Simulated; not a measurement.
# SiIrRu3: what a guessed cell relaxes into, part 2 of 2

Aim: relax a trial structure of SiIrRu3 and see where it ends.

DFT PBE, scalar-relativistic, plane waves, PAW. The steps go on from the part before.

### Step 4. Spin check on a coarse mesh

Input file input.yaml:

```yaml
crystal:
  lattice:
    - [4.6533681844, 0.0, 0.0]
    - [0.0, 4.6533681844, 0.0]
    - [0.0, 0.0, 4.6533681844]
  atoms:
    - { symbol: Si, position: [0.0, 0.0, 0.0] }
    - { symbol: Ru, position: [0.0, 0.5, 0.5], spin: 1.0 }
    - { symbol: Ru, position: [0.5, 0.0, 0.5], spin: 1.0 }
    - { symbol: Ru, position: [0.5, 0.5, 0.0], spin: 1.0 }
    - { symbol: Ir, position: [0.5, 0.5, 0.5], spin: 1.0 }
basis:
  ecutwfc: 420
kpoints:
  mp_grid: { grid: [4, 4, 4] }
hamiltonian:
  xc: pbe
scf:
  occupations: { method: gaussian, width: 0.1 }
  lower_state_search: "off"
output:
  forces: true
  stress: true
  eigenvalues: true
  populations: true
magnetization:
  spin_polarized: true
```

Launch:

```console
$ dft run input.yaml --threads 1 --pin off --max-ram 2560MiB --backend cpu --events-out ev --progress --plain --runs-dir out
```

The program printed, shortened:

```text
[...]
SCF converged after 21 iterations
Magnetization: -0.0000 μB (34.5000 up, 34.5000 down)
Absolute magnetization: 0.0000 μB (∫|ρ↑−ρ↓|, with the PAW one-centre terms)
Spin contamination: 0.0000 ħ² per cell (⟨S²⟩ above its minimum at these occupations)
Per-site moments (μB) at R_I (Å): [(4.111517168558402e-6, 1.3573016319006261), (-3.1164382950480586e-6, 0.9597571880325), (-3.1164382953529146e-6, 0.9597571880325), (-3.1164382952943033e-6, 0.9597571880325), (9.662326922659859e-7, 0.9597571880325)]
Free energy (F): -30198.073798 eV
[...]
E sigma→0 (E₀):  -30198.060779 eV
Entropy (-TS):   -0.026037 eV (-5.207 meV/atom)
Fermi energy:    13.363817 eV
[...]
--- Forces (eV/Å), atoms counted from 1 ---
  atom   1  Si    -0.00000000    -0.00000000     0.00000000
  atom   2  Ru     0.00000000     0.00000000     0.00000000
  atom   3  Ru     0.00000000    -0.00000000    -0.00000000
  atom   4  Ru     0.00000000     0.00000000     0.00000000
  atom   5  Ir     0.00000000    -0.00000000    -0.00000000
[...]
--- Stress (GPa, compression-positive) ---
        0.008836       0.000000       0.000000
        0.000000       0.008836       0.000000
        0.000000       0.000000       0.008836
  P = ⅓ Tr σ = 0.0088 GPa (0.088 kbar)
--- Band table (eV; the first three rows and the last of 20) ---
[...]
--- Löwdin populations: 5 sites ---
  site symbol       q [e]    m [muB]
     0     Si      4.1329     0.0000
     1     Ru     15.9707    -0.0000
     2     Ru     15.9707    -0.0000
     3     Ru     15.9707    -0.0000
     4     Ir     16.5861     0.0000
  spilling = 0.005345 (of n_electrons = 69.000000)
```

Wall time 8.8 s (1 thread of Intel Xeon Platinum 8488C (Sapphire Rapids), shared host); peak memory 0.43 GiB.

Per atom:

| atom | Löwdin electrons |
| --- | --- |
| Si1 | 4.13 |
| Ru2 | 15.97 |
| Ru3 | 15.97 |
| Ru4 | 15.97 |
| Ir5 | 16.59 |

The Löwdin counts miss 0.37 of the 69 electrons, which the atomic orbitals do not span, so they are no charges.

The same cell is solved with trial moments on Ir and Ru. The largest site moment that stays is 0.00 μB and the cell's total 0.00 μB. The workflow keeps spin only above 0.25 μB on a site, so the next run goes without spin.

### Step 5. Relaxation on the finer mesh

The end of the coarse run is made exact in the group found at a tolerance of 0.06 Å and reduced to its primitive cell.

Input file input.yaml:

```yaml
crystal:
  lattice:
    - [4.6533681844, 0.0, 0.0]
    - [0.0, 4.6533681844, 0.0]
    - [0.0, 0.0, 4.6533681844]
  atoms:
    - { symbol: Si, position: [0.0, 0.0, 0.0] }
    - { symbol: Ru, position: [0.0, 0.5, 0.5] }
    - { symbol: Ru, position: [0.5, 0.0, 0.5] }
    - { symbol: Ru, position: [0.5, 0.5, 0.0] }
    - { symbol: Ir, position: [0.5, 0.5, 0.5] }
basis:
  ecutwfc: 420
kpoints:
  mp_grid: { grid: [8, 8, 8] }
hamiltonian:
  xc: pbe
scf:
  occupations: { method: gaussian, width: 0.1 }
output:
  forces: true
  stress: true
  eigenvalues: true
relax:
  adjacent_minimum: "off"
  f_tol: 0.01
  max_steps: 80
  cell: { stress_tol: 0.05 }
```

Launch:

```console
$ dft run input.yaml --threads 1 --pin off --max-ram 2560MiB --backend cpu --events-out ev --progress --plain --runs-dir out
```

The program printed, shortened:

```text
Warning: RAYON_NUM_THREADS=1 ignored (pool sized by the plan → 1); use --threads N
[...]
[... 5 set-up lines as earlier in the session ...]
[...]
Crystal: 5 atoms, lattice volume = 100.763 Å³
Basis set: ecut = 420 eV, 1935 PW (Γ), exchange–correlation on 64×64×64 points (8 copies of the dense FFT grid, shifted against one another)
Bands: 42, of which v1, the nominal top of the filled ones, is band 35 counted from 1 (34 counted from 0)
[... 1 set-up line as earlier in the session ...]
Space group: Pm-3m (ITA 221), of the structure as read, at distance tolerance 4.7e-5 Å
k-points: 35 of 512
[...]
       -0.006167      -0.000000      -0.000000
       -0.000000      -0.006167       0.000000
       -0.000000       0.000000      -0.006167
  P = ⅓ Tr σ = -0.0062 GPa (-0.062 kbar)
--- Band table (eV; the first three rows and the last of 35) ---
[...]
--- Relaxed structure (3 steps of the walk, 3 accepted, 1 SCFs on fresh bases) ---
  F+E_penalty+E_count = -30197.93244285 eV   max|allowed force component| = 2.034e-29 eV/Å   (the final SCF, on the basis selected at the relaxed cell)
  cell:  # Å, volume = 101.4207 Å³
    - [4.663466326016453, -1.1234591342258874e-34, -6.419766481290786e-35]
    - [-1.4444474582904269e-34, 4.663466326016453, 5.135813185032629e-34]
    - [1.7654357823549661e-34, 5.135813185032629e-34, 4.663466326016453]
  atoms:
    - { symbol: Si, position: [4.203455477120034e-37, -8.891925055662141e-38, 1.1855900071872712e-37] }
    - { symbol: Ru, position: [-1.077809088790645e-38, 0.5, 0.5] }
    - { symbol: Ru, position: [0.5, -8.083568204793173e-39, 0.5] }
    - { symbol: Ru, position: [0.5, 0.5, 1.0778090977000389e-38] }
    - { symbol: Ir, position: [0.5, 0.5, 0.5] }
```

Run time: 23 s. Hardware: 1 thread of Intel Xeon Platinum 8488C (Sapphire Rapids), shared host; peak memory 0.51 GiB.

Relaxation path:

```csv
step,energy from step 1 (eV/cell),largest force component (eV/Å),pressure (GPa),volume (Å³)
1,0.0000,0.0000,0.90,100.76
2,-0.0012,0.0000,-0.38,101.70
3,-0.0016,0.0000,0.00,101.42
4,-0.0018,0.0000,-0.01,101.42
```

Step 1 is the start. Step 4 repeats the geometry before it on a plane-wave basis chosen anew for that cell, so its energy need not be comparable with the rows above.

|  | before | after | change |
| --- | --- | --- | --- |
| a (Å) | 4.653 | 4.663 | +0.2 % |
| b (Å) | 4.653 | 4.663 | +0.2 % |
| c (Å) | 4.653 | 4.663 | +0.2 % |
| volume (Å³/atom) | 20.15 | 20.28 | +0.7 % |
| shortest distance (Å) | 2.327 | 2.332 | +0.2 % |
| space group (0.01 Å) | Pm-3m | Pm-3m | same |

The run keeps the 48 symmetry operations of the start, so it could not have lowered the symmetry.

### Step 6. Summary of results

This closing draws on all 2 parts. Changes of volume or cell count from the first structure of part 1.

```
                              quantity                                                                      value
symmetry at the end (tolerance 0.05 Å)                                                space group Pm-3m (No. 221)
                     conventional cell  a = 4.663 Å, b = 4.663 Å, c = 4.663 Å, α = 90.00°, β = 90.00°, γ = 90.00°
                                volume                                                              20.28 Å³/atom
              energy over the elements                                                              +1.86 eV/atom
                       gap on the mesh                                                               none (metal)
```

The space group Pm-3m (No. 221) is kept, and the volume per atom grows by 56.4 % from the first guess. With a positive formation energy it can't be a ground state. No finished test with a distortion of lower symmetry is shown, so the end may be a saddle point. The runs treat Ir without spin-orbit coupling. Other magnetic orders were not searched.
